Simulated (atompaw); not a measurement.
**Curium: generating and testing a PAW (atompaw) potential**

Task: generate the file, and judge it by its logarithmic derivatives, its ghosts and its cutoff.

The numbers are computed with atompaw 4.2.0.5 (PBE, scalar-relativistic, spin-unpolarised reference atom).

### 1 The atom and the settings

The settings as typed:

| Item | Value |
| --- | --- |
| element | curium (Cm, Z = 96) |
| type | PAW |
| frozen core | [Xe] 4f14 5d10 |
| valence charge | 18 |
| reference configuration | 5f7 6s2 6p6 6d1 7s2 7p0 |
| partial waves | 6s (bound): rc 2.60 bohr; 7s (bound): rc 2.50 bohr; 6p (bound): rc 1.90 bohr; 7p (bound, empty): rc 3.00 bohr; 6d (bound): rc 3.00 bohr; 6d channel at 2.85 Ry: rc 3.00 bohr; 5f (bound): rc 1.00 bohr; 5f channel at 3.75 Ry: rc 1.00 bohr |
| local potential | ultrasoft scheme with l = 4 at 0 Ry, radius 2.50 bohr |
| core correction | smooth core density matched at 2.45 bohr |
| augmentation charge | besselshape compensation charge, radius 2.55 bohr; PAW radius 3.00 bohr; waves and projectors: custom rrkj vanderbiltortho |

The outer shells as boxes (Hund's rule for the drawing; the calculation is spin-unpolarised):

```
[Xe] core
4f [↑↓][↑↓][↑↓][↑↓][↑↓][↑↓][↑↓]
5d [↑↓][↑↓][↑↓][↑↓][↑↓]
5f [↑ ][↑ ][↑ ][↑ ][↑ ][↑ ][↑ ]
6s [↑↓]
6p [↑↓][↑↓][↑↓]
6d [↑ ][  ][  ][  ][  ]
7s [↑↓]
7p [  ][  ][  ]
```

An earlier all-electron run gives the scale for the radii.

All-electron outer shells of the reference configuration (PBE, scalar-relativistic, ld1.x):

| shell | level (eV) | outermost node (bohr) | outermost maximum (bohr) |
| --- | --- | --- | --- |
| 5p | -247.49 | 0.38 | 0.65 |
| 5d | -121.04 | 0.40 | 0.73 |
| 6s | -56.05 | 0.72 | 1.23 |
| 6p | -25.95 | 0.82 | 1.49 |
| 5f | -6.80 | 0.40 | 0.91 |
| 7s | -4.53 | 1.60 | 3.23 |
| 6d | -2.01 | 0.98 | 2.25 |
| 7p | -1.11 | 2.06 | 4.82 |

### 2 The generation run

The input, Cm.input:

```
Cm 96
GGA-PBE scalarrelativistic loggrid 2001 logderivrange -6 5 276
7 7 6 5 0 0
7 1 0
6 2 1
5 3 7
0 0 0
c
c
c
c
c
v
v
c
c
c
c
v
v
c
c
c
v
c
v
3
3.00 2.55 2.50 2.45
n
n
y
2.85
n
y
3.75
n
custom rrkj vanderbiltortho besselshape
4 0 ultrasoft
2.60
2.50
1.90
3.00
3.00
3.00
1.00
1.00
PWSCFOUT
UPFDX 0.0125d0 UPFXMIN -7.d0 UPFZMESH 96.d0
END
```

Started as:

```
$ atompaw < Cm.input > Cm.log
```

What the program wrote to the file Cm (summary file):

```text
 Completed calculations for Cm (AE)

 Exchange-correlation type: GGA, Perdew-Burke-Ernzerhof

 Radial integration grid is logarithmic 
 r0 =   7.2470609E-05 h =   6.9571785E-03   n =      2001 rmax =   8.0000000E+01

 Scalar relativistic calculation

 AEatom converged in  40 iterations
   nz     =  96.00
   delta  =       1.883321763943E-15

 All Electron Orbital energies:         
  n  l      occupancy      energy
  1  0      2.0000000E+00 -9.4802905E+03
  2  0      2.0000000E+00 -1.8021927E+03
  3  0      2.0000000E+00 -4.6143840E+02
  4  0      2.0000000E+00 -1.2071023E+02
  5  0      2.0000000E+00 -2.7512302E+01
  6  0      2.0000000E+00 -4.1197810E+00
  7  0      2.0000000E+00 -3.3271247E-01
  2  1      6.0000000E+00 -1.4717733E+03
  3  1      6.0000000E+00 -3.7073487E+02
  4  1      6.0000000E+00 -9.1163592E+01
  5  1      6.0000000E+00 -1.8190358E+01
  6  1      6.0000000E+00 -1.9072927E+00
  7  1      0.0000000E+00 -8.1756462E-02
  3  2      1.0000000E+01 -2.9766540E+02
  4  2      1.0000000E+01 -6.3372872E+01
  5  2      1.0000000E+01 -8.8965289E+00
  6  2      1.0000000E+00 -1.4749903E-01
  4  3      1.4000000E+01 -3.4567347E+01
  5  3      7.0000000E+00 -4.9976297E-01

 Total energy
   Total                    :   -62451.32675695233775

 ---
 Completed calculations for Cm (SC)

 Exchange-correlation type: GGA, Perdew-Burke-Ernzerhof

 Radial integration grid is logarithmic 
 r0 =   7.2470609E-05 h =   6.9571785E-03   n =      2001 rmax =   8.0000000E+01

 Scalar relativistic calculation

 SCatom converged in   4 iterations
   nz     =  96.00
   delta  =       7.713101389596E-16

 Valence Electron Orbital energies:         
  n  l      occupancy      energy
   6  0      2.0000000E+00 -4.1197810E+00
   7  0      2.0000000E+00 -3.3271247E-01
   6  1      6.0000000E+00 -1.9072927E+00
   7  1      0.0000000E+00 -8.1756462E-02
   6  2      1.0000000E+00 -1.4749903E-01
   5  3      7.0000000E+00 -4.9976296E-01

 Total energy
   Total                    :   -62451.32675689079042
   Valence                  :    -1181.12206683076374

 PAW parameters: 
       lmax =            3
         rc =    3.0197452301138257     
        irc =         1530
   rc_shape =    2.5553669194343436     
    rc_vloc =    2.5025837247323568     
    rc_core =    2.4508907791882248     
   Vloc: Non norm-conserving form with l= 4;e=   0.0000E+00
   Projector type: RRKJ pseudization + Vanderbilt ortho.
   Bessel compensation charge shape zeroed at   2.5554E+00

 Number of basis functions     8
 No.   n  nodes  l      Energy         Cp coeff         Occ
  1    6    5    0   -0.4119781E+01 -0.1974497E+01  0.2000000E+01
  2    7    6    0   -0.3327125E+00 -0.6663545E+00  0.2000000E+01
  3    6    4    1   -0.1907293E+01 -0.5789107E+01  0.6000000E+01
  4    7    5    1   -0.8175646E-01 -0.7861110E+01  0.0000000E+00
  5    6    3    2   -0.1474990E+00  0.2869785E+01  0.1000000E+01
  6  999    4    2    0.2850000E+01  0.1020316E+01  0.0000000E+00
  7    5    1    3   -0.4997630E+00 -0.1365140E+01  0.7000000E+01
  8  999    2    3    0.3750000E+01 -0.1194199E-01  0.0000000E+00

 Eigenvalues of overlap operator (in the basis of projectors):
    1        2.21538272E-02
    2        3.37193019E-02
    3        8.27833541E-02
    4        2.07853421E+00
    5        8.12372519E+00
    6        8.79868551E+00
    7        2.25734899E+01
    8        5.90765030E+01

 Orbital leakage outside PAW augmentation regions
   orb  is_core?  %out_of_sphere
   1 0    T           0.00
   2 0    T           0.00
   3 0    T          -0.00
   4 0    T           0.00
   5 0    T           0.00
   6 0    F           0.20
   7 0    F          71.25
   2 1    T           0.00
   3 1    T           0.00
   4 1    T           0.00
   5 1    T           0.00
   6 1    F           2.52
   7 1    F          94.70
   3 2    T          -0.00
   4 2    T           0.00
   5 2    T           0.00
   6 2    F          46.09
   4 3    T           0.00
   5 3    F           1.50

 Summary of PAW energies
   Total valence energy     :  -1181.07983735307084
   Smooth energy            :    115.69095185842497
   One center               :  -1296.77078921149587
   Smooth kinetic           :    131.31978287771565
   Vloc energy              :      0.14105188750632
   Smooth exch-corr         :    -25.39189241567721
   One-center xc            :   -994.59383948367508
```

Wall time 13 s (1 thread of Intel Xeon 6975P-C, shared host).

All-electron and pseudo partial waves u(r) = r·R(r), from the program's wave files:

```
r (bohr)    6d AE   6d PS
   0.115  -0.0774  0.0004
   0.231   0.1581  0.0030
   0.346   0.0705  0.0097
   0.462  -0.1278  0.0225
   0.577  -0.2420  0.0422
   0.692  -0.2454  0.0695
   0.808  -0.1707  0.1047
   0.923  -0.0588  0.1467
   1.038   0.0629  0.1944
   1.154   0.1795  0.2467
   1.269   0.2812  0.3007
   1.385   0.3671  0.3550
   1.500   0.4356  0.4067
   1.615   0.4887  0.4541
   1.731   0.5288  0.4960
   1.846   0.5571  0.5305
   1.962   0.5761  0.5573
   2.077   0.5872  0.5759
   2.192   0.5921  0.5868
   2.308   0.5921  0.5909
   2.423   0.5883  0.5891
   2.538   0.5815  0.5829
   2.654   0.5723  0.5734
   2.769   0.5615  0.5620
   2.885   0.5492  0.5494
   3.000   0.5362  0.5362
```

### 3 Scattering by logarithmic derivatives

Taken from the files of the generation run. The phase is arctan(r·u′/u) with u = r·R, unwrapped, with energies in Ry. A pole is an energy at which the radial function vanishes at the test radius. The pseudo phase is shifted by a multiple of π to meet the all-electron one at the reference energy. Levels narrower than the energy grid can be missing from the poles. The last column is the largest difference on the grid between −1 and +1 Ry.

| channel | radius (bohr) | reference (Ry) | poles AE | poles PS | window around the reference with phases within 0.05 rad (Ry) | largest difference near zero (rad) |
| --- | --- | --- | --- | --- | --- | --- |
| s | 3.02 | -0.33 | -4.09, 2.01 | -4.09, 1.95 | below 3.6 | 0.003 |
| p | 3.02 | -0.08 | -1.75, 3.82 | -1.75, 3.38 | below 3.6 | 0.010 |
| d | 3.02 | -0.15 | 0.74 | 0.73 | the whole range | 0.002 |
| f | 3.02 | -0.50 | -0.44, 3.70 | -0.44, 3.70 | the whole range | 0.005 |

Phases (rad) along the scan:

```
E (Ry)    p AE    p PS    f AE    f PS
 -6.00   1.426   1.426   1.441   1.441
 -5.52   1.418   1.418   1.436   1.436
 -5.04   1.409   1.409   1.430   1.430
 -4.56   1.398   1.398   1.424   1.424
 -4.08   1.384   1.384   1.416   1.416
 -3.60   1.365   1.365   1.408   1.408
 -3.12   1.336   1.336   1.397   1.397
 -2.64   1.276   1.276   1.384   1.384
 -2.16   0.913   0.913   1.367   1.367
 -1.68  -1.618  -1.618   1.345   1.344
 -1.20  -1.757  -1.757   1.307   1.307
 -0.72  -1.834  -1.834   1.179   1.178
 -0.24  -1.930  -1.930  -1.781  -1.782
  0.24  -2.104  -2.105  -1.904  -1.905
  0.72  -2.574  -2.576  -2.050  -2.053
  1.20  -3.690  -3.705  -2.411  -2.420
  1.68  -4.289  -4.303  -3.504  -3.522
  2.16  -4.494  -4.508  -4.282  -4.286
  2.64  -4.593  -4.611  -4.522  -4.524
  3.12  -4.653  -4.679  -4.632  -4.633
  3.60  -4.696  -4.741  -4.700  -4.701
  4.08  -4.731  -4.832  -4.754  -4.754
  4.56  -4.763  -5.352  -4.805  -4.805
```

### 4 Cutoff and ghost test in a Bessel basis

This step uses the generator's waves and projectors in a separate script. Basis: spherical Bessel functions vanishing at 20 bohr, q² up to the cutoff; potential fixed at the reference.

All-electron valence levels (Ry): 6s -4.1198, 7s -0.3327, 6p -1.9073, 7p -0.0818, 6d -0.1475, 5f -0.4998. The lowest levels of each channel (Ry) by cutoff; the last column sums, over occupied levels, occupation times the distance from the level at 400 Ry. A positive value at high cutoff is not a bound level.

```
cutoff (Ry)     s #1     s #2     p #1     p #2     d #1     f #1  Σ f·Δε (mRy)
          8  -4.1185  -0.3013  -1.7989  -0.0519  -0.1417   0.0956        4887.6
         21  -4.1197  -0.3325  -1.9066  -0.0815  -0.1475   0.0955        4170.5
         50  -4.1198  -0.3327  -1.9072  -0.0817  -0.1475   0.0949        4161.2
         90  -4.1198  -0.3327  -1.9072  -0.0817  -0.1475  -0.3977         713.4
        160  -4.1198  -0.3327  -1.9073  -0.0817  -0.1475  -0.4982           9.4
        180  -4.1198  -0.3327  -1.9073  -0.0817  -0.1475  -0.4985           7.3
        260  -4.1198  -0.3327  -1.9073  -0.0817  -0.1475  -0.4994           1.0
        350  -4.1198  -0.3327  -1.9073  -0.0817  -0.1475  -0.4996           0.0
        400  -4.1198  -0.3327  -1.9073  -0.0817  -0.1475  -0.4996           0.0
```

The sum stays within 10 mRy from 160 Ry and within 1 mRy from 260 Ry. The sum leaves out empty levels, which can need more. Ghost test: no level below the all-electron spectrum of its channel (s, p, d, f tested).

### 5 Results

```
                                                quantity                                              value
               cutoffs for 10 and 1 mRy, occupied levels                                  160 Ry and 260 Ry
                                            bound ghosts                                         none found
largest phase difference near zero energy, channels read                                          0.010 rad
         lowest eigenvalue of the overlap (Bessel basis)                                          0.039 (p)
        share of valence orbitals outside the PAW sphere  6s 0 %, 7s 71 %, 6p 3 %, 7p 95 %, 6d 46 %, 5f 2 %
                                                UPF file                                            written
```

**Reading.** The potential is very hard: the looser tolerance needs 160 Ry. The slowest occupied level is 5f: taken alone it needs 200 Ry to come within 1 mRy, against 21 Ry for 6p. It is free of bound ghosts as far as tested. Near zero energy the phases of the channels with partial waves agree within 0.010 rad.
